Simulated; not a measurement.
# K3Na3Rh4: what a guessed cell relaxes into, part 2 of 3

Aim: relax a trial structure of K3Na3Rh4 and see where it ends.

DFT PBE, scalar-relativistic, plane waves, PAW. The steps go on from the part before.

### Step 5. Full relaxation

The end of the coarse run is made exact in the group found at a tolerance of 0.06 Å and reduced to its primitive cell.

input.yaml

```yaml
crystal:
  lattice:
    - [5.6381294109, 0.0, 0.0]
    - [-2.8190647055, 4.8827632997, 0.0]
    - [0.0, 0.0, 12.4959464775]
  atoms:
    - { symbol: K, position: [0.0, 0.0, 0.0] }
    - { symbol: K, position: [0.0, 0.0, 0.2504542653] }
    - { symbol: K, position: [0.0, 0.0, 0.7495457347] }
    - { symbol: Na, position: [0.5, 0.0, 0.5] }
    - { symbol: Na, position: [0.0, 0.5, 0.5] }
    - { symbol: Na, position: [0.5, 0.5, 0.5] }
    - { symbol: Rh, position: [0.5, 0.0, 0.0], spin: 1.21 }
    - { symbol: Rh, position: [0.0, 0.5, 0.0], spin: 1.21 }
    - { symbol: Rh, position: [0.5, 0.5, 0.0], spin: 1.21 }
    - { symbol: Rh, position: [0.0, 0.0, 0.5] }
basis:
  ecutwfc: 420
kpoints:
  mp_grid: { grid: [12, 12, 4] }
hamiltonian:
  xc: pbe
scf:
  occupations: { method: gaussian, width: 0.1 }
output:
  forces: true
  stress: true
  eigenvalues: true
  populations: true
  write_density: true
  write_potential: true
  elf: true
  volumetric_format: npy
magnetization:
  spin_polarized: true
relax:
  adjacent_minimum: "off"
  f_tol: 0.01
  max_steps: 80
  cell: { stress_tol: 0.05 }
```

Run with:

```sh
dft run input.yaml --threads 1 --pin off --max-ram 2560MiB --backend cpu --events-out ev --progress --plain --runs-dir out
```

Log:

```text
Warning: RAYON_NUM_THREADS=1 ignored (pool sized by the plan → 1); use --threads N
Engine: dft, x86_64-unknown-linux-gnu
Pseudopotentials: kind: paw
Pseudopotential: K, paw, valence charge 9, recommended cutoff 420 eV (normal), K.paw
Pseudopotential: Na, paw, valence charge 9, recommended cutoff 420 eV (normal), Na.paw
Pseudopotential: Rh, paw, valence charge 17, recommended cutoff 420 eV (normal), Rh.paw
Functional definition: PBE
  parameter kappa = 0.804
  parameter beta = 0.06672455060314922
  exchange = pbe_x(kappa = kappa, mu = beta*pi^2/3)
  correlation = pbe_c(beta = beta)
Crystal: 10 atoms, lattice volume = 344.009 Å³
Basis set: ecut = 420 eV, 6713 PW (Γ), exchange–correlation on 80×80×180 points (8 copies of the dense FFT grid, shifted against one another)
Bands: 76, of which v1, the nominal top of the filled ones, is band 61 counted from 1 (60 counted from 0)
Symmetry: 24 space group operations
Space group: P6/mmm (ITA 191), of the structure as read, at distance tolerance 7.0e-5 Å
Magnetic group: BNS 191.233 (UNI 1463), of the structure as read, at distance tolerance 7.0e-5 Å
k-points: 57 of 576
Non-local potential: K, projectors of the file, l = 0: 3, l = 1: 2, l = 2: 2
Non-local potential: Na, projectors of the file, l = 0: 3, l = 1: 2, l = 2: 1
Non-local potential: Rh, projectors of the file, l = 0: 3, l = 1: 2, l = 2: 2, l = 3: 1
PAW form: soft (Blöchl's): semilocal exchange-correlation on the pseudo side does not see the compensation charge
PAW one-centre angular grid: K, 110 points (default); XC on 64 Gauss nodes
PAW one-centre angular grid: Na, 110 points (default); XC on 64 Gauss nodes
PAW one-centre angular grid: Rh, 590 points (default); XC on 64 Gauss nodes
Initial density: superposition of atomic densities (chi_scale 0.1, normalization cell, long waves of neutral atoms (reshape's long-wave potential 2.05 eV rms, cloud 3.45 Å wide))
Starting moments: Σ|m| = 3.63 μB on 3 of 10 sites
Initial wavefunctions: pseudopotential atomic-orbital guess
Functional: x = pbe(κ = 0.804, μ = 0.2195149727645171), c = pbe(β = 0.06672455060314922)
SCF iter   1: F=—  HF=-34686.237101 eV  |F-HF|=—  |Δ(HF+E_count)|=         —  Δρ=6.48e-2 (↑6.48e-2 ↓6.41e-2)  dr2=2.51e2  dr2_m=9.21e-2  M=3.833 μB ∫|m|=3.868 μB  β_m=0.30  ethr=3.10e-3  ⟨swp⟩=8.6  Hψ=36275  notcnv=0
Mixer restart at iter 1: flushing history
preconditioner: auto → none  [metal: Δε(μ)=0.002 eV  Ē_g=3.551 eV  σ=0.100 eV  W_gap=0.01  n_scr=68 (ndim 8)  ℏωp=13.0 eV  f_vac=0.182  D(μ)=16.26/eV (n_scr^D=148)  sad-step TF]
SCF iter   2: F=—  HF=-34681.178878 eV  |F-HF|=—  |Δ(HF+E_count)|=    5.06e0  Δρ=3.12e-2 (↑2.64e-2 ↓3.12e-2)  dr2=1.00e2  dr2_m=1.42e-1  M=4.162 μB ∫|m|=4.186 μB  β_m=0.39  ethr=3.10e-3  ⟨swp⟩=3.8  Hψ=22098  notcnv=0  defer=706
SCF iter   3: F=—  HF=-34749.210073 eV  |F-HF|=—  |Δ(HF+E_count)|=    6.80e1  Δρ=1.20e-1 (↑1.07e-1 ↓1.20e-1)  dr2=1.52e3  dr2_m=1.15e0  M=1.768 μB ∫|m|=1.787 μB  β_m=0.24  ethr=3.10e-3  ⟨swp⟩=10.7  Hψ=46407  notcnv=0  defer=787  recentre
SCF iter   4: F=—  HF=-34674.319661 eV  |F-HF|=—  |Δ(HF+E_count)|=    7.49e1  Δρ=2.02e-2 (↑2.02e-2 ↓1.86e-2)  dr2=8.23e0  dr2_m=9.99e-2  M=3.701 μB ∫|m|=3.883 μB  β_m=0.21  ethr=3.10e-3  ⟨swp⟩=5.1  Hψ=28905  notcnv=0  defer=839
SCF iter   5: F=—  HF=-34674.251621 eV  |F-HF|=—  |Δ(HF+E_count)|=   6.80e-2  Δρ=9.10e-3 (↑9.10e-3 ↓8.57e-3)  dr2=1.70e0  dr2_m=6.96e-2  M=3.689 μB ∫|m|=3.884 μB  β_m=0.34  ethr=3.10e-3  ⟨swp⟩=2.4  Hψ=12650  notcnv=0  defer=849
SCF iter   6: F=—  HF=-34675.065946 eV  |F-HF|=—  |Δ(HF+E_count)|=   8.14e-1  Δρ=1.07e-2 (↑8.31e-3 ↓1.07e-2)  dr2=3.34e0  dr2_m=3.48e-2  M=3.312 μB ∫|m|=3.586 μB  β_m=0.46  ethr=1.39e-3  ⟨swp⟩=2.4  Hψ=13113  notcnv=0  defer=851
SCF iter   7: F=—  HF=-34675.217670 eV  |F-HF|=—  |Δ(HF+E_count)|=         —  Δρ=4.73e-3 (↑3.26e-3 ↓4.73e-3)  dr2=3.17e-1  dr2_m=8.74e-3  M=3.284 μB ∫|m|=3.559 μB  β_m=0.46  ethr=1.39e-3  ⟨swp⟩=2.1  Hψ=10688  notcnv=0  defer=853
SCF iter   8: F=—  HF=-34675.279115 eV  |F-HF|=—  |Δ(HF+E_count)|=   6.14e-2  Δρ=3.53e-3 (↑2.60e-3 ↓3.53e-3)  dr2=1.93e-1  dr2_m=4.05e-3  M=3.268 μB ∫|m|=3.548 μB  β_m=0.69  ethr=2.60e-4  ⟨swp⟩=1.6  Hψ=10486  notcnv=0  defer=836
SCF iter   9: F=—  HF=-34675.283432 eV  |F-HF|=—  |Δ(HF+E_count)|=   4.32e-3  Δρ=1.10e-3 (↑7.18e-4 ↓1.10e-3)  dr2=1.20e-2  dr2_m=7.68e-4  M=3.246 μB ∫|m|=3.523 μB  β_m=0.80  ethr=1.59e-4  ⟨swp⟩=2.0  Hψ=10304  notcnv=0  defer=849
SCF iter  10: F=—  HF=-34675.283871 eV  |F-HF|=—  |Δ(HF+E_count)|=   4.39e-4  Δρ=4.32e-4 (↑3.13e-4 ↓4.32e-4)  dr2=3.30e-3  dr2_m=1.36e-4  M=3.221 μB ∫|m|=3.495 μB  β_m=0.77  ethr=9.87e-6  ⟨swp⟩=1.5  Hψ=9097  notcnv=0  defer=850
SCF iter  11: F=—  HF=-34675.283749 eV  |F-HF|=—  |Δ(HF+E_count)|=   1.21e-4  Δρ=2.04e-4 (↑1.10e-4 ↓2.04e-4)  dr2=3.62e-4  dr2_m=3.13e-5  M=3.215 μB ∫|m|=3.488 μB  β_m=0.74  ethr=2.71e-6  ⟨swp⟩=2.1  Hψ=12108  notcnv=0  defer=850
SCF iter  12: F=—  HF=-34675.283778 eV  |F-HF|=—  |Δ(HF+E_count)|=   2.82e-5  Δρ=1.18e-4 (↑1.18e-4 ↓9.45e-5)  dr2=5.40e-4  dr2_m=6.49e-6  M=3.208 μB ∫|m|=3.482 μB  β_m=0.53  ethr=2.97e-7  ⟨swp⟩=2.0  Hψ=12129  notcnv=0  defer=850
SCF iter  13: F=—  HF=-34675.283707 eV  |F-HF|=—  |Δ(HF+E_count)|=   7.10e-5  Δρ=5.54e-5 (↑3.00e-5 ↓5.54e-5)  dr2=4.74e-5  dr2_m=1.45e-6  M=3.212 μB ∫|m|=3.485 μB  β_m=0.54  ethr=2.97e-7  ⟨swp⟩=2.0  Hψ=10919  notcnv=0  defer=850
SCF iter  14: F=—  HF=-34675.283695 eV  |F-HF|=—  |Δ(HF+E_count)|=   1.11e-5  Δρ=2.94e-5 (↑1.67e-5 ↓2.94e-5)  dr2=2.34e-5  dr2_m=7.31e-7  M=3.213 μB ∫|m|=3.487 μB  β_m=0.49  ethr=3.88e-8  ⟨swp⟩=2.0  Hψ=12099  notcnv=0  defer=849
SCF iter  15: F=—  HF=-34675.283695 eV  |F-HF|=—  |Δ(HF+E_count)|=   1.09e-8  Δρ=1.63e-5 (↑6.48e-6 ↓1.63e-5)  dr2=5.22e-6  dr2_m=2.32e-7  M=3.212 μB ∫|m|=3.486 μB  β_m=0.43  ethr=1.91e-8  ⟨swp⟩=1.2  Hψ=8751  notcnv=0  defer=849
SCF iter  16: F=—  HF=-34675.283695 eV  |F-HF|=—  |Δ(HF+E_count)|=   4.37e-8  Δρ=9.67e-6 (↑3.43e-6 ↓9.67e-6)  dr2=3.47e-7  dr2_m=9.73e-8  M=3.212 μB ∫|m|=3.486 μB  β_m=0.47  ethr=4.28e-9  ⟨swp⟩=1.0  Hψ=8719  notcnv=0  defer=849
SCF iter  17: F=—  HF=-34675.283695 eV  |F-HF|=—  |Δ(HF+E_count)|=   2.50e-8  Δρ=5.02e-6 (↑1.64e-6 ↓5.02e-6)  dr2=9.76e-8  dr2_m=2.73e-8  M=3.212 μB ∫|m|=3.486 μB  β_m=0.51  ethr=2.85e-10  ⟨swp⟩=1.6  Hψ=9562  notcnv=0  defer=849
SCF iter  18: F=—  HF=-34675.283695 eV  |F-HF|=—  |Δ(HF+E_count)|=   1.92e-8  Δρ=2.68e-6 (↑1.13e-6 ↓2.68e-6)  dr2=1.69e-7  dr2_m=4.90e-9  M=3.212 μB ∫|m|=3.486 μB  β_m=0.46  ethr=8.00e-11  ⟨swp⟩=2.2  Hψ=11231  notcnv=0  defer=849
iter 19 did not close the SCF: its close was put off until two iterations running show no level that it waits for move by more than its bar (scf_convergence_deferred on its scf_iter line)
SCF iter  19: F=-34675.283695 eV  HF=-34675.283695 eV  |F-HF|=1.47e-8  |Δ(HF+E_count)|=   4.24e-9  Δρ=9.65e-7 (↑2.69e-7 ↓9.65e-7)  dr2=1.60e-8  dr2_m=8.70e-10  M=3.212 μB ∫|m|=3.486 μB  β_m=0.56  ethr=8.00e-11  ⟨swp⟩=16.2  Hψ=59846  notcnv=0
iter 20 did not close the SCF: its close was put off until two iterations running show no level that it waits for move by more than its bar (scf_convergence_deferred on its scf_iter line)
SCF iter  20: F=-34675.283695 eV  HF=-34675.283695 eV  |F-HF|=1.09e-10  |Δ(HF+E_count)|=  1.31e-10  Δρ=1.78e-7 (↑1.78e-7 ↓1.62e-7)  dr2=2.03e-10  dr2_m=6.50e-11  M=3.212 μB ∫|m|=3.486 μB  β_m=0.64  ethr=1.31e-11  ⟨swp⟩=4.8  Hψ=36654  notcnv=0
SCF iter  21: F=-34675.283695 eV  HF=-34675.283695 eV  |F-HF|=3.57e-10  |Δ(HF+E_count)|=  1.24e-10  Δρ=1.45e-7 (↑8.28e-8 ↓1.45e-7)  dr2=3.71e-10  dr2_m=1.49e-11  M=3.212 μB ∫|m|=3.486 μB  ethr=1.00e-12  ⟨swp⟩=4.0  Hψ=34604  notcnv=0
SCF 1 converged in 21 iterations: F = -34675.283695 eV  dr2 = 3.71e-10
relax step   1: F+E_penalty+E_count = -34675.28369539 eV  Δ(F+E_penalty+E_count) = +0.000e0 eV  max|allowed force component| = 3.444e-2 eV/Å  Δτ_max = 0.0000 Å  P = +0.342 GPa  Ω = 344.009 Å³  (21 SCF iters, dr2 threshold 1.00e-7 eV, accepted)
[... 19 lines left out ...]
relax step   2: F+E_penalty+E_count = -34675.28923445 eV  Δ(F+E_penalty+E_count) = -5.539e-3 eV  max|allowed force component| = 3.563e-2 eV/Å  Δτ_max = 0.0048 Å  P = +0.077 GPa  Ω = 348.426 Å³  energy of the carried Pulay correction = -3.919e-4 eV  (11 SCF iters, dr2 threshold 3.24e-7 eV, accepted)
[... 17 lines left out ...]
relax step   3: F+E_penalty+E_count = -34675.29198888 eV  Δ(F+E_penalty+E_count) = -2.754e-3 eV  max|allowed force component| = 2.557e-3 eV/Å  Δτ_max = 0.0193 Å  P = +0.011 GPa  Ω = 351.178 Å³  energy of the carried Pulay correction = -6.335e-4 eV  (11 SCF iters, dr2 threshold 1.21e-7 eV, accepted)
[... 17 lines left out ...]
relax step   4: F+E_penalty+E_count = -34675.29244636 eV  Δ(F+E_penalty+E_count) = -4.575e-4 eV  max|allowed force component| = 7.070e-3 eV/Å  Δτ_max = 0.0002 Å  P = -0.005 GPa  Ω = 352.852 Å³  energy of the carried Pulay correction = -7.796e-4 eV  (12 SCF iters, dr2 threshold 2.53e-8 eV, accepted)
[... 22 lines left out ...]
relax step   5: F+E_penalty+E_count = -34675.29312704 eV  Δ(F+E_penalty+E_count) = -6.807e-4 eV  max|allowed force component| = 7.089e-3 eV/Å  Δτ_max = 0.0000 Å  P = -0.006 GPa  Ω = 352.852 Å³  stress off target by 1.63e-2 GPa  SCF on the basis re-selected at this cell (its energy is not comparable with the rows above)  (17 SCF iters)
basis re-selected at this cell: Δ(F+E_penalty+E_count) = -6.807e-4 eV, ΔP = -0.002 GPa vs the last step (what re-selecting the basis moved, of the pressure what is left beyond the Pulay correction that the steps carried, after the strain that the cell walked since its last selection, with what the two solves' SCF thresholds leave and, on support functions, any second-order correction that the steps lacked; it is no measure of the basis error at this ecutwfc). This SCF's stress stands 1.63e-2 GPa from its target on what of the cell is left free (relax.cell.stress_tol is 5.00e-2 GPa) and its largest allowed force component is 7.09e-3 eV/Å (relax.f_tol is 1.00e-2 eV/Å): within both
SCF converged after 17 iterations
Magnetization: 3.2513 μB (62.6257 up, 59.3743 down)
Absolute magnetization: 3.5285 μB (∫|ρ↑−ρ↓|, with the PAW one-centre terms)
Spin contamination: 0.1112 ħ² per cell (⟨S²⟩ above its minimum at these occupations)
Per-site moments (μB) at R_I (Å): [(0.004912128395635934, 1.168367832460808), (-0.004527503377399655, 1.2967505819581993), (-0.0045275033773996215, 1.2967505819581981), (-0.0006397088858576744, 1.168367832460808), (-0.0006397088858575901, 1.168367832460808), (-0.000639708885857785, 1.168367832460808), (1.0560843611868036, 1.168367832460808), (1.056084361186804, 1.168367832460808), (1.0560843611868038, 1.168367832460808), (-0.0015000574355443057, 1.168367832460808)]
Free energy (F): -34675.293127 eV
Harris-Foulkes:  -34675.293127 eV  (|F-HF|=2.18e-11)
Internal energy: -34675.236950 eV  (E = F + TS)
E sigma→0 (E₀):  -34675.265039 eV
Entropy (-TS):   -0.056177 eV (-5.618 meV/atom)
Fermi energy:    4.295853 eV
--- Per-component energies (eV) ---
  E_band       = -2416.258969
  E_kinetic    = 3421.293816
  E_local      = -22654.222572  (includes V_loc(G=0)·N_el)
  E_nonlocal   = 1826.845210
  E_hartree    = 9020.750291
  E_xc         = -1399.867750
  E_vxc        = -1744.864509  (∫ρ·V_xc dr)
  E_paw        = -17492.896147  (= ΣΔE_a)
  E_vpaw       = -1306.814193  (= ΣTr[D̂ρ^β])
  E_aug_tail   = 0.003511  (compensation charges beyond the density's cutoff)
  E_ewald      = -7397.143309
  E_smearing   = -0.056177  (= −TS)
  E_closure    = -0.000000  (closes the sum)
  Σ components = -34675.293127   (vs F -34675.293127, Δ=0.00e0)
--- Forces (eV/Å), atoms counted from 1 ---
  atom   1  K      0.00000000    -0.00000000     0.00000000
  atom   2  K      0.00000000    -0.00000000     0.00708938
  atom   3  K      0.00000000     0.00000000    -0.00708938
  atom   4  Na     0.00000000     0.00000000     0.00000000
  atom   5  Na    -0.00000000     0.00000000     0.00000000
  atom   6  Na    -0.00000000    -0.00000000     0.00000000
  atom   7  Rh     0.00000000     0.00000000     0.00000000
  atom   8  Rh     0.00000000     0.00000000     0.00000000
  atom   9  Rh     0.00000000     0.00000000     0.00000000
  atom  10  Rh     0.00000000     0.00000000     0.00000000
  max |Σ_I F_I| component: 8.67e-19 eV/Å
--- Stress (GPa, compression-positive) ---
       -0.001406      -0.000000      -0.000000
       -0.000000      -0.001406      -0.000000
       -0.000000      -0.000000      -0.016285
  P = ⅓ Tr σ = -0.0064 GPa (-0.064 kbar)
--- Band table (eV; the first three rows and the last of 114) ---
  k-point 0 ↑: bands = ["-73.4466", "-73.4177", "-73.4177", "-71.8352", "-48.1810", "-48.1473", "-48.1473", "-41.8084", "-41.5700", "-41.5700", "-41.2493", "-41.2493", "-41.2319", "-41.1996", "-41.1996", "-41.1568", "-39.8637", "-39.8637", "-39.7070", "-26.9313", "-26.9298", "-25.5922", "-20.3704", "-20.1575", "-20.1575", "-20.1059", "-20.0598", "-20.0598", "-19.9968", "-19.9968", "-19.9478", "-10.5093", "-10.4305", "-10.4174", "-10.4174", "-10.4160", "-10.4160", "-9.2267", "-9.2267", "-9.1930", "0.2028", "1.2075", "1.2075", "1.4151", "1.6528", "1.6688", "2.2935", "2.2935", "2.6132", "3.4465", "3.4465", "3.5987", "3.5987", "3.6732", "3.6732", "3.8380", "3.9237", "3.9237", "3.9292", "3.9692", "3.9692", "3.9879", "5.2308", "5.7383", "6.5537", "7.0376", "7.1449", "7.1449", "7.4819", "8.1050", "8.5023", "8.5023", "8.5900", "8.5900", "8.7056", "8.7056"]
[... 3 lines left out ...]
--- Relaxed structure (4 steps of the walk, 4 accepted, 1 SCFs on fresh bases) ---
  F+E_penalty+E_count = -34675.29312704 eV   max|allowed force component| = 7.089e-3 eV/Å   (the final SCF, on the basis selected at the relaxed cell)
  cell:  # Å, volume = 352.8522 Å³
    - [5.664813733143313, 2.9004279203859064e-11, 0.0]
    - [-2.832406866596775, 4.905872600594569, 0.0]
    - [0.0, 0.0, 12.696700654974377]
  atoms:
    - { symbol: K, position: [-1.9514677527700614e-35, -1.988606902889899e-35, 6.941144790834061e-21] }
    - { symbol: K, position: [2.3030819992190384e-35, 9.696512997482413e-36, 0.2524051436770316] }
    - { symbol: K, position: [7.917157026972105e-36, -3.451301236487317e-36, 0.7475948563229682] }
    - { symbol: Na, position: [0.5, -4.0389678347315804e-28, 0.5] }
    - { symbol: Na, position: [0.0, 0.4999999999999999, 0.5] }
    - { symbol: Na, position: [0.5, 0.4999999999999998, 0.5] }
    - { symbol: Rh, position: [0.5, -4.0389678347315804e-28, 6.941144790834061e-21] }
    - { symbol: Rh, position: [0.0, 0.4999999999999999, 6.941144790834061e-21] }
    - { symbol: Rh, position: [0.5, 0.4999999999999998, 6.941144790834061e-21] }
    - { symbol: Rh, position: [9.259856680376826e-36, 6.573907116482084e-37, 0.5] }
--- Löwdin populations: 10 sites ---
  site symbol       q [e]    m [muB]
     0      K      8.3630    -0.0039
     1      K      8.3748    -0.0498
     2      K      8.3748    -0.0498
     3     Na      8.7031    -0.0018
     4     Na      8.7031    -0.0018
     5     Na      8.7031    -0.0018
     6     Rh     17.3105     1.1422
     7     Rh     17.3105     1.1422
     8     Rh     17.3105     1.1422
     9     Rh     18.1084    -0.0037
  spilling = 0.006052 (of n_electrons = 122.000000)
```

Run time: 19 min. Hardware: 1 thread of Intel Xeon at 2.80GHz (Skylake/Cascade Lake), shared host; peak memory 2 GiB.

Relaxation path:

```
step  energy from step 1 (eV/cell)  largest force component (eV/Å)  pressure (GPa)  volume (Å³)
   1                        0.0000                          0.0344            0.34       344.01
   2                       -0.0055                          0.0356            0.08       348.43
   3                       -0.0083                          0.0026            0.01       351.18
   4                       -0.0088                          0.0071            0.00       352.85
   5                       -0.0094                          0.0071           -0.01       352.85
```

Step 1 is the start. Step 5 repeats the geometry before it on a plane-wave basis chosen anew for that cell, so its energy need not be comparable with the rows above.

|  | before | after | change |
| --- | --- | --- | --- |
| a (Å) | 5.638 | 5.665 | +0.5 % |
| b (Å) | 5.638 | 5.665 | +0.5 % |
| c (Å) | 12.496 | 12.697 | +1.6 % |
| volume (Å³/atom) | 34.40 | 35.29 | +2.6 % |
| shortest distance (Å) | 2.819 | 2.832 | +0.5 % |
| space group (0.01 Å) | P6/mmm | P6/mmm | same |

Forces and stress were held to the start's 24 operations: a distortion of lower symmetry was not tested.

Per atom:

```
atom  moment in the atom's sphere (μB)  Löwdin electrons
  K1                              0.00              8.36
  K2                              0.00              8.37
  K3                              0.00              8.37
 Na4                              0.00              8.70
 Na5                              0.00              8.70
 Na6                              0.00              8.70
 Rh7                              1.06             17.31
 Rh8                              1.06             17.31
 Rh9                              1.06             17.31
Rh10                              0.00             18.11
```

The Löwdin counts miss 0.74 of the 122 electrons, which the atomic orbitals do not span, so they are no charges.

Density in a lattice plane of the grid's cell (edges 5.66 and 12.70 Å, at 0.000 of the third edge), which holds K and Na and Rh.

Ten even steps from ' ' (0.01 e/Å³) to '@' (19.88 e/Å³):
```
..        ::        
                    
                    
..                  
::..              ..
..                  
                    
                    
::                  
##::    ..@@..    ::
::                  
                    
                    
..                  
::..              ..
..                  
                    
                    
..        ::        
::..    --##--    ..
```
Columns run along the first of these edges and rows up along the second, over one cell in 10 and 20 even steps from the bottom left corner. Atoms in the plane (fractional): K at (1.00, 0.00), K at (0.00, 0.25), K at (0.00, 0.75), Na at (0.50, 0.50), Rh at (0.50, 0.00), Rh at (0.00, 0.50).

ELF in the same plane.

Ten even steps from ' ' (0.01) to '@' (0.87):
```
@@@@..::++##++::..@@
::    ::::::::::    
::    ..::::::..    
@@@@::    ..    ::@@
++@@**          **@@
@@@@::          ::@@
..    ..::..::..    
::::----      ----::
##==::..::**::..::==
%%##--  **::**  --##
##==::..::**::..::==
::::----      ----::
..    ..::..::..    
@@@@::          ::@@
++@@**          **@@
@@@@::    ..    ::@@
::    ..::::::..    
::    ::::::::::    
@@@@..::++##++::..@@
++@@::::##%%##::::@@
```
Columns run along the first of these edges and rows up along the second, over one cell in 10 and 20 even steps from the bottom left corner. Atoms in the plane (fractional): K at (1.00, 0.00), K at (0.00, 0.25), K at (0.00, 0.75), Na at (0.50, 0.50), Rh at (0.50, 0.00), Rh at (0.00, 0.50).

Both are smooth fields of the valence electrons: close to the nuclei they are not physical.

Spin density (up less down) in a lattice plane of the grid's cell (edges 5.66 and 12.70 Å, at 0.000 of the third edge), which holds K and Na and Rh.

Ten even steps from ' ' (0.00 e/Å³) to '@' (0.66 e/Å³):
```
        ::--::      
                    
                    
                    
                    
                    
                    
                    
                    
                    
                    
                    
                    
                    
                    
                    
                    
                    
        ::--::      
        --@@--      
```
Columns run along the first of these edges and rows up along the second, over one cell in 10 and 20 even steps from the bottom left corner. Atoms in the plane (fractional): K at (1.00, 0.00), K at (0.00, 0.25), K at (0.00, 0.75), Na at (0.50, 0.50), Rh at (0.50, 0.00), Rh at (0.00, 0.50).

(Part 2 of 3 ends here.)
